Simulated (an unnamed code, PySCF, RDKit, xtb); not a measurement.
# InAlBBrF+: from the formula to a structure, part 2 of 2

Task: start from the formula InAlBBrF+ (charge +1), draw up candidate structures, narrow them down in stages, and characterise the one that lies lowest at 298.15 K.

xtb, the unnamed code and PySCF; isolated molecules. Earlier steps stand in the parts before.

**10. The final energy**

Each finalist gets a single point at CCSD(T)/def2-SVP + MP2/def2-TZVPP - MP2/def2-SVP.

c558a, CCSD(T)/def2-SVP:

The input, input.yaml:

```yaml
crystal:
  periodic: [false, false, false]
  atoms:
    - {symbol: Al, position_ang: [-0.591619, -1.665116, 2.759007]}
    - {symbol: B, position_ang: [-0.767997, 0.357356, 2.140494]}
    - {symbol: Br, position_ang: [-1.152714, 0.723375, 4.064640]}
    - {symbol: F, position_ang: [-0.756703, 1.324218, 1.291136]}
    - {symbol: In, position_ang: [-0.493371, -4.428452, 4.426879]}
basis:
  gaussian: {orbitals: def2-SVP}
total_charge: 1
correlation: {method: ccsd_t, frozen_orbitals: {F: 1, B: 1, In: 4, Br: 9, Al: 5}}
```

Run with:

```
$ dft run input.yaml --threads 2 --pin off --max-ram 4350MiB --events-out events.jsonl --progress --plain --runs-dir runs
```

The log of the run (excerpt; [...] marks lines left out):

```text
Warning: RAYON_NUM_THREADS=2 ignored (pool sized by the plan → 2); use --threads N
Functional definition: HF
  name "HF"
[...]
1070 factors; integrals over basis functions are off by at most 9.1e-4 eV
[...]
mean field -85091.20426706 eV, -3127.0440799246 hartree, gradient 1.4e-6 eV, S^2 0.000000; 1 other end points of the search recorded, 0 dependent functions left out
20 core orbitals not correlated: weight in the atoms' cores, before any rotation towards them, 1.000 or more for the frozen orbitals, at most 0.000 for the correlated occupied ones
reference -85091.20426706 eV, -3127.0440799246 hartree; 21, 21 occupied and 63, 63 virtual orbitals, 1070 factors
second order -15.97093825 eV of doubles, -0.00000000 eV of singles
cycle   1  -16.19951674 eV  change   -2.3e-1 eV  update   1.2e-1
[...]
cycle  10  -16.79331934 eV  change   -2.7e-5 eV  update   3.3e-5
perturbative correction -0.47959735 eV, -0.0176248777 hartree
Total energy: -85108.47718375 eV, -3127.6788479050 hartree
```

Run time: 14 s. Hardware: 2 threads of Arm Neoverse V1, shared host.

**11. c558a at MP2/def2-TZVPP**

The input, input.yaml:

```yaml
crystal:
  periodic: [false, false, false]
  atoms:
    - symbol: Al
      position_ang: [-0.591619, -1.665116, 2.759007]
    - symbol: B
      position_ang: [-0.767997, 0.357356, 2.140494]
    - symbol: Br
      position_ang: [-1.152714, 0.723375, 4.064640]
    - symbol: F
      position_ang: [-0.756703, 1.324218, 1.291136]
    - symbol: In
      position_ang: [-0.493371, -4.428452, 4.426879]
basis:
  gaussian: {orbitals: def2-TZVPP}
total_charge: 1
correlation: {method: mp2, frozen_orbitals: {F: 1, B: 1, In: 4, Br: 9, Al: 5}}
```

Run with:

```
$ dft run input.yaml --threads 2 --pin off --max-ram 4350MiB --events-out events.jsonl --progress --plain --runs-dir runs
```

The log of the run (excerpt; [...] marks lines left out):

```text
Warning: RAYON_NUM_THREADS=2 ignored (pool sized by the plan → 2); use --threads N
Functional definition: HF
  name "HF"
[...]
1489 factors; integrals over basis functions are off by at most 8.8e-4 eV
[...]
mean field -85106.38639739 eV, -3127.6020129234 hartree, gradient 1.8e-6 eV, S^2 0.000000; 0 other end points of the search recorded, 0 dependent functions left out
20 core orbitals not correlated: weight in the atoms' cores, before any rotation towards them, 1.000 or more for the frozen orbitals, at most 0.000 for the correlated occupied ones
reference -85106.38639739 eV, -3127.6020129234 hartree; 21, 21 occupied and 161, 161 virtual orbitals, 1489 factors
second order -24.98166820 eV of doubles, -0.00000000 eV of singles
Total energy: -85131.36806559 eV, -3128.5200722967 hartree
```

Run time: 9.6 s. Hardware: 2 threads of Arm Neoverse V1, shared host.

**12. c274ar at CCSD(T)/def2-SVP**

The input, input.yaml:

```yaml
crystal:
  periodic: [false, false, false]
  atoms:
    - {symbol: Al, position_ang: [-0.199098, -0.093169, 4.488128]}
    - {symbol: B, position_ang: [-0.478202, 0.060818, 2.156238]}
    - {symbol: Br, position_ang: [-1.191710, -2.233681, 4.752354]}
    - {symbol: F, position_ang: [-0.161959, 0.971517, 1.345907]}
    - {symbol: In, position_ang: [-1.732365, -2.453073, 1.883554]}
basis:
  gaussian:
    orbitals: def2-SVP
total_charge: 1
correlation:
  method: ccsd_t
  frozen_orbitals: {F: 1, B: 1, In: 4, Br: 9, Al: 5}
```

Run with:

```
$ dft run input.yaml --threads 2 --pin off --max-ram 4350MiB --events-out events.jsonl --progress --plain --runs-dir runs
```

The log of the run (excerpt; [...] marks lines left out):

```text
Warning: RAYON_NUM_THREADS=2 ignored (pool sized by the plan → 2); use --threads N
Functional definition: HF
  name "HF"
[...]
1070 factors; integrals over basis functions are off by at most 1.0e-3 eV
[...]
mean field -85090.96070627 eV, -3127.0351292306 hartree, gradient 2.6e-6 eV, S^2 0.000000; 2 other end points of the search recorded, 0 dependent functions left out; unrestricted orbitals would lower it
20 core orbitals not correlated: weight in the atoms' cores, before any rotation towards them, 1.000 or more for the frozen orbitals, at most 0.000 for the correlated occupied ones
reference -85090.96070627 eV, -3127.0351292306 hartree; 21, 21 occupied and 63, 63 virtual orbitals, 1070 factors
second order -16.24986825 eV of doubles, -0.00000000 eV of singles
cycle   1  -16.44136924 eV  change   -1.9e-1 eV  update   1.3e-1
[...]
cycle  10  -17.06619127 eV  change    3.7e-5 eV  update   3.9e-5
perturbative correction -0.54989585 eV, -0.0202082998 hartree
Total energy: -85108.57679339 eV, -3127.6825084917 hartree
```

It took 14 s on 2 threads of Arm Neoverse V1, shared host.

For c274ar the log finds that unrestricted Hartree-Fock orbitals lie lower, a sign to watch the closed-shell reference there.

**13. Free energies and the winner**

Energies in kcal/mol from c274ar; G adds the thermal terms to the CCSD(T)/def2-SVP + MP2/def2-TZVPP - MP2/def2-SVP energy. The columns left of the relaxed level are at the tight-binding geometries, except for labels with r, relaxed at the screening level.

| label | SMILES | spin | r2SCAN-D4/def2-SVP | PBE0-D3(BJ)/def2-SVP | HF/def2-SVP | MP2/def2-SVP | CCSD(T)/def2-SVP + MP2/def2-TZVPP - MP2/def2-SVP | G | share at equilibrium | T1 |
| --- | --- | --- | --- | --- | --- | --- | --- | --- | --- | --- |
| c274ar | [F][B][Al][Br][In] ‡ | singlet | 0.0 | 0.0 | 0.0 | 0.0 | 0.0 | 0.0 | 99.8 % | 0.014 |
| c558a | [F][B]1[Al][Br]1.[In] ‡ | singlet | 5.7 | -0.2 | -5.6 | 0.8 | 4.0 | 3.8 | 0.2 % | 0.013 |
| c352ar | [F][B][In][Al][Br] ‡ | singlet | 11.5 | 10.8 | 0.3 | 7.7 | 8.1 | 5.5 | < 0.1 % | 0.013 |

‡ marks the bonded skeleton alone, with all bonds drawn single: no Lewis structure was assigned that passes a check against the bond lengths.

Lowest found: c274ar, `[F][B][Al][Br][In]` ‡, a singlet of point group Cs. Bond lengths: Al1–B2 2.354 Å, Al1–Br3 2.374 Å, B2–F4 1.259 Å, Br3–In5 2.928 Å. Angles: Al1–B2–F4 130.9°, B2–Al1–Br3 96.9°, Al1–Br3–In5 92.0°.

```xyz
5

Al   -0.1991   -0.0932    4.4881
B    -0.4782    0.0608    2.1562
Br   -1.1917   -2.2337    4.7524
F    -0.1620    0.9715    1.3459
In   -1.7324   -2.4531    1.8836
```

‡ marks the bonded skeleton alone, with all bonds drawn single: no Lewis structure was assigned that passes a check against the bond lengths.

**14. Density, orbitals and dipole (PBE0/def2-TZVPD)**

input.yaml, as its differences from that of step 12:

```diff
@@ -1 +1,4 @@
+basis:
+  gaussian:
+    orbitals: def2-TZVPD
 crystal:
@@ -8,8 +11,5 @@
     - {symbol: In, position_ang: [-1.732365, -2.453073, 1.883554]}
-basis:
-  gaussian:
-    orbitals: def2-SVP
 total_charge: 1
-correlation:
-  method: ccsd_t
-  frozen_orbitals: {F: 1, B: 1, In: 4, Br: 9, Al: 5}
+hamiltonian:
+  xc: {name: PBE0}
+output: {forces: true, orbitals: {seedname: orbitals}}
```

Run with:

```
$ dft run input.yaml --threads 2 --pin off --max-ram 4350MiB --events-out events.jsonl --progress --plain --runs-dir runs
```

The log of the run (excerpt; [...] marks lines left out):

```text
Warning: RAYON_NUM_THREADS=2 ignored (pool sized by the plan → 2); use --threads N
Functional definition: PBE0
  name "PBE0"
[...]
1641 factors; their error is unknown
[...]
mean field -85192.91770487 eV, -3130.7819798203 hartree, gradient 3.1e-5 eV, S^2 0.000000; 0 other end points of the search recorded, 0 dependent functions left out
[...]
reference -85192.91774414 eV, -3130.7819812634 hartree; 41, 41 occupied and 192, 192 virtual orbitals, 1641 factors
Total energy: -85192.91774414 eV, -3130.7819812634 hartree
Atom 0 at    -0.199098    -0.093169     4.488128 Å, force    -0.022506    -0.048899     0.006699 eV/Å
Atom 1 at    -0.478202     0.060818     2.156238 Å, force     0.015796     0.060033    -0.085145 eV/Å
Atom 2 at    -1.191710    -2.233681     4.752354 Å, force     0.000094     0.027022    -0.085283 eV/Å
Atom 3 at    -0.161959     0.971517     1.345907 Å, force    -0.033067    -0.090135     0.067727 eV/Å
Atom 4 at    -1.732365    -2.453073     1.883554 Å, force     0.039684     0.051980     0.096002 eV/Å
Dipole moment:     0.213059     0.530555    -0.283307 e Å
```

Run time: 14 s. Hardware: 2 threads of Arm Neoverse V1, shared host; peak memory 0.85 GiB.

**15. Frequencies after a tight-binding relaxation (GFN2-xTB)**

The input, start.xyz:

```xyz
5
c274ar
Al    -0.199098    -0.093169     4.488128
B     -0.478202     0.060818     2.156238
Br    -1.191710    -2.233681     4.752354
F     -0.161959     0.971517     1.345907
In    -1.732365    -2.453073     1.883554
```

Run with:

```
$ xtb start.xyz --gfn 2 --ohess tight --chrg 1
```

The log of the run (excerpt; [...] marks lines left out):

```text
* xtb version 6.7.1
[...]
          :  # basis functions                  38          :
[...]
          :  # electrons                        22          :
[...]
          :  Hamiltonian                  GFN2-xTB          :
[...]
          :  net charge                          1          :
          :  unpaired electrons                  0          :
[...]
   *** convergence criteria satisfied after 21 iterations ***
[...]
   *** GEOMETRY OPTIMIZATION CONVERGED AFTER 12 ITERATIONS ***
[...]
   *** convergence criteria satisfied after 3 iterations ***
[...]
         ::                     SUMMARY                     ::
         :::::::::::::::::::::::::::::::::::::::::::::::::::::
         :: total energy             -11.979633431515 Eh    ::
         :: gradient norm              0.000112504402 Eh/a0 ::
         :: HOMO-LUMO gap              1.505268980795 eV    ::
         ::.................................................::
         :: SCC energy               -12.016145409023 Eh    ::
         :: -> isotropic ES            0.110524098725 Eh    ::
         :: -> anisotropic ES         -0.003633439683 Eh    ::
         :: -> anisotropic XC         -0.005650330087 Eh    ::
         :: -> dispersion             -0.004635647134 Eh    ::
         :: repulsion energy           0.036511977507 Eh    ::
         :: add. restraining           0.000000000000 Eh    ::
         :: total charge               1.000000000000 e     ::
         :::::::::::::::::::::::::::::::::::::::::::::::::::::
[...]
        11        2.0000           -0.5070453             -13.7974 (HOMO)
        12                         -0.4517276             -12.2921 (LUMO)
[...]
     #   Z          covCN         q      C6AA      α(0)
     1  13          1.663     0.392   188.462    33.618
     2   5          1.591     0.235    38.595    13.092
     3  35          1.408    -0.169   189.754    22.211
     4   9          0.727    -0.121    10.460     3.819
     5  49          0.621     0.664   519.940    59.838
[...]
          | TOTAL ENERGY              -11.979633431523 Eh   |
          | TOTAL ENTHALPY            -11.964308682389 Eh   |
          | TOTAL FREE ENERGY         -12.009882403774 Eh   |
          | GRADIENT NORM               0.000112345589 Eh/α |
[...]
```

**16. Electronic excitations (TD-PBE0/def2-SVPD)**

An in-house driver calls PySCF's response routines at TD-PBE0/def2-SVPD; it has no typed input.

The log of the run:

```text
coarse grid: 32256 points
cycle   1  E = -3127.4295577657  dE = -1.891e+01  |g| = 2.519e+00  |ddm| = 1.385e+01
cycle   2  E = -3072.7583368834  dE =  5.467e+01  |g| = 7.088e+00  |ddm| = 1.852e+01
cycle   3  E = -3129.9497510355  dE = -5.719e+01  |g| = 1.010e+00  |ddm| = 1.716e+01
cycle   4  E = -3129.8471934485  dE =  1.026e-01  |g| = 1.027e+00  |ddm| = 2.409e+00
cycle   5  E = -3130.1886511124  dE = -3.415e-01  |g| = 3.221e-01  |ddm| = 1.416e+00
cycle   6  E = -3130.2234332192  dE = -3.478e-02  |g| = 1.881e-01  |ddm| = 1.135e+00
cycle   7  E = -3130.2364433650  dE = -1.301e-02  |g| = 7.455e-02  |ddm| = 5.140e-01
cycle   8  E = -3130.2389249841  dE = -2.482e-03  |g| = 1.715e-02  |ddm| = 1.649e-01
cycle   9  E = -3130.2389910551  dE = -6.607e-05  |g| = 4.330e-03  |ddm| = 3.211e-02
cycle  10  E = -3130.2389964635  dE = -5.408e-06  |g| = 1.185e-03  |ddm| = 8.146e-03
final grid: 61824 points
cycle  11  E = -3130.2389468422  dE =  2.511e-07  |g| = 1.408e-03  |ddm| = 5.200e-03
cycle  12  E = -3130.2389454307  dE =  1.412e-06  |g| = 2.234e-03  |ddm| = 7.560e-03
cycle  13  E = -3130.2389476616  dE = -2.231e-06  |g| = 2.578e-04  |ddm| = 5.003e-03
cycle  14  E = -3130.2389476834  dE = -2.180e-08  |g| = 2.875e-05  |ddm| = 5.446e-04
cycle  15  E = -3130.2389476838  dE = -3.938e-10  |g| = 1.187e-05  |ddm| = 8.039e-05
converged SCF energy = -3130.2389476838

Static polarisability (au): isotropic 120.538, principal 74.286 110.410 176.918

Singlet excitations
state   eV       nm        f      main configurations
  1   2.3016    538.7   0.00498   H->L 0.99
  2   3.4435    360.1   0.35731   H->L+1 0.94
  3   3.8782    319.7   0.00308   H->L+2 0.87, H-1->L 0.12
  4   4.0679    304.8   0.00244   H-1->L 0.87, H->L+2 0.12
  5   4.3459    285.3   0.01868   H-1->L+1 0.82, H->L+3 0.11
  6   4.6240    268.1   0.03307   H->L+3 0.81
  7   4.7842    259.2   0.00029   H-2->L+1 0.99
  8   4.9587    250.0   0.01450   H-2->L 0.82, H-3->L+1 0.08

Triplet excitations (Tamm-Dancoff, eV): 1.4308 1.5810 3.0929
```

The roots found:

| excited state | energy (eV) | strength |
| --- | --- | --- |
| 1 | 2.302 | 0.0050 |
| 2 | 3.443 | 0.3573 |
| 3 | 3.878 | 0.0031 |
| 4 | 4.068 | 0.0024 |
| 5 | 4.346 | 0.0187 |
| 6 | 4.624 | 0.0331 |
| 7 | 4.784 | 0.0003 |
| 8 | 4.959 | 0.0145 |

**17. One electron fewer at the same geometry (PBE0/def2-TZVPD)**

input.yaml, as its differences from that of step 14:

```diff
@@ -1,4 +1 @@
-basis:
-  gaussian:
-    orbitals: def2-TZVPD
 crystal:
@@ -11,5 +8,10 @@
     - {symbol: In, position_ang: [-1.732365, -2.453073, 1.883554]}
-total_charge: 1
+basis:
+  gaussian:
+    orbitals: def2-TZVPD
 hamiltonian:
   xc: {name: PBE0}
-output: {forces: true, orbitals: {seedname: orbitals}}
+magnetization:
+  spin_polarized: true
+  initial_magnetization: 1
+total_charge: 2
```

Run with:

```
$ dft run input.yaml --threads 2 --pin off --max-ram 4350MiB --events-out events.jsonl --progress --plain --runs-dir runs
```

The log of the run:

```text
Warning: RAYON_NUM_THREADS=2 ignored (pool sized by the plan → 2); use --threads N
Functional definition: PBE0
  name "PBE0"
  parameter a = 0.25
  parameter kappa = 0.804
  parameter beta = 0.06672455060314922
  exchange = (1 - a)*pbe_x(kappa = kappa, mu = beta*pi^2/3) + a*exact_x
  correlation = pbe_c(beta = beta)
1641 factors; their error is unknown
mean field evaluation 1: about -85147.2747 eV, gradient 7.9e1 eV
mean field evaluation 2: about -84676.1976 eV, gradient 1.6e2 eV
mean field evaluation 4: about -85161.5335 eV, gradient 5.4e1 eV
mean field evaluation 8: about -85179.8536 eV, gradient 3.2e0 eV
mean field evaluation 16: about -85180.3541 eV, gradient 3.6e-2 eV
mean field -85180.35410286 eV, -3130.3202759625 hartree, gradient 6.1e-5 eV, S^2 0.767213; 0 other end points of the search recorded, 0 dependent functions left out
reference -85180.35413978 eV, -3130.3202773192 hartree; 41, 40 occupied and 192, 193 virtual orbitals, 1641 factors
Total energy: -85180.35413978 eV, -3130.3202773192 hartree
```

Wall time 22 s (2 threads of Arm Neoverse V1, shared host); peak memory 1.1 GiB.

Difference from the parent: 12.56 eV.

**18. One electron more at the same geometry (PBE0/def2-TZVPD)**

input.yaml, as its differences from that of step 17:

```diff
@@ -11,4 +11,2 @@
     orbitals: def2-TZVPD
-hamiltonian:
-  xc: {name: PBE0}
 magnetization:
@@ -16,2 +14,5 @@
   initial_magnetization: 1
-total_charge: 2
+hamiltonian:
+  xc: {name: PBE0}
+scf:
+  lower_state_search: "off"
```

Run with:

```
$ dft run input.yaml --threads 2 --pin off --max-ram 4350MiB --events-out events.jsonl --progress --plain --runs-dir runs
```

The log of the run (excerpt; [...] marks lines left out):

```text
Warning: RAYON_NUM_THREADS=2 ignored (pool sized by the plan → 2); use --threads N
Functional definition: PBE0
  name "PBE0"
[...]
1641 factors; their error is unknown
[...]
mean field -85198.76179917 eV, -3130.9967463246 hartree, gradient 7.0e-6 eV, S^2 0.758710; 0 other end points of the search recorded, 0 dependent functions left out
reference -85198.76184245 eV, -3130.9967479151 hartree; 42, 41 occupied and 191, 192 virtual orbitals, 1641 factors
Total energy: -85198.76184245 eV, -3130.9967479151 hartree
Checks for a lower state left out: stability, starts, cluster_reference, orbital_swaps, neighbouring_geometries, increment
```

It took 19 s on 2 threads of Arm Neoverse V1, shared host; peak memory 0.95 GiB.

Parent less the species with the added electron: 5.84 eV.

**19. The triplet at the same geometry (PBE0/def2-TZVPD)**

input.yaml, as its differences from that of step 18:

```diff
@@ -1 +1,4 @@
+basis:
+  gaussian:
+    orbitals: def2-TZVPD
 crystal:
@@ -8,11 +11,7 @@
     - {symbol: In, position_ang: [-1.732365, -2.453073, 1.883554]}
-basis:
-  gaussian:
-    orbitals: def2-TZVPD
+hamiltonian:
+  xc: {name: PBE0}
 magnetization:
   spin_polarized: true
-  initial_magnetization: 1
-hamiltonian:
-  xc: {name: PBE0}
-scf:
-  lower_state_search: "off"
+  initial_magnetization: 2
+total_charge: 1
```

Run with:

```
$ dft run input.yaml --threads 2 --pin off --max-ram 4350MiB --events-out events.jsonl --progress --plain --runs-dir runs
```

The log of the run:

```text
Warning: RAYON_NUM_THREADS=2 ignored (pool sized by the plan → 2); use --threads N
Functional definition: PBE0
  name "PBE0"
  parameter a = 0.25
  parameter kappa = 0.804
  parameter beta = 0.06672455060314922
  exchange = (1 - a)*pbe_x(kappa = kappa, mu = beta*pi^2/3) + a*exact_x
  correlation = pbe_c(beta = beta)
1641 factors; their error is unknown
mean field evaluation 1: about -85177.3269 eV, gradient 5.3e1 eV
mean field evaluation 2: about -84923.0123 eV, gradient 1.9e2 eV
mean field evaluation 4: about -85187.8614 eV, gradient 2.5e1 eV
mean field evaluation 8: about -85190.9183 eV, gradient 1.9e-1 eV
mean field evaluation 16: about -85191.3043 eV, gradient 6.3e-3 eV
mean field evaluation 32: about -85191.4460 eV, gradient 2.0e-1 eV
mean field evaluation 64: about -85191.4452 eV, gradient 2.0e-1 eV
mean field -85191.45666766 eV, -3130.7282876933 hartree, gradient 1.2e-6 eV, S^2 2.011566; 3 other end points of the search recorded, 0 dependent functions left out
reference -85191.45670864 eV, -3130.7282891991 hartree; 42, 40 occupied and 191, 193 virtual orbitals, 1641 factors
Total energy: -85191.45670864 eV, -3130.7282891991 hartree
```

It took 84 s on 2 threads of Arm Neoverse V1, shared host; peak memory 1.6 GiB.

It lies 1.46 eV above the singlet.

**20. Outcome**

The summary covers parts 1 to 2.

| quantity | value |
| --- | --- |
| lowest structure found | [F][B][Al][Br][In] ‡, singlet, Cs |
| next finalist | [F][B]1[Al][Br]1.[In] ‡, singlet, 3.8 kcal/mol higher in G |
| share at equilibrium, among the finalists | 99.8 % |
| funnel | 51 starts, 31 minima at GFN2-xTB, 19 screening runs, 4 rescued, 4 relaxed, 3 ranked |
| harmonic wavenumbers, lowest and highest (PBE0-D3(BJ)/def2-SVP) | 51 and 1480 cm⁻¹ |
| rotational constants, same geometry | 0.04229, 0.03242, 0.01835 cm⁻¹ |
| HOMO energy (PBE0/def2-TZVPD) | -10.88 eV |
| LUMO energy (PBE0/def2-TZVPD) | -7.37 eV |
| HOMO–LUMO gap (PBE0/def2-TZVPD) | 3.52 eV |
| lowest excitation (TD-PBE0/def2-SVPD) | 2.30 eV (f = 0.005) |
| strongest of the states computed, same level | 3.44 eV (f = 0.357) |
| lowest triplet excitation, same level, Tamm-Dancoff | 1.43 eV |
| vertical ionisation energy | 12.56 eV |
| vertical recombination energy (electron added) | 5.84 eV |
| vertical triplet less singlet | +1.46 eV |

**Reading.** `[F][B][Al][Br][In]` ‡ comes out lowest. Among the finalists first place is clear (3.8 kcal/mol); structures outside the list aren't covered. r2SCAN-D4/def2-SVP and MP2/def2-SVP already put its bonding pattern lowest among the structures in one piece; PBE0-D3(BJ)/def2-SVP and HF/def2-SVP favour the singlet [F][B]1[Al][Br]1.[In] ‡. Spin-orbit coupling, which matters for elements this heavy, is left out. 4 minima inside the window were never screened. The search is not exhaustive (a finite list of starts, one conformer a finalist), so a lower isomer can't be ruled out.

‡ marks the bonded skeleton alone, with all bonds drawn single: no Lewis structure was assigned that passes a check against the bond lengths.
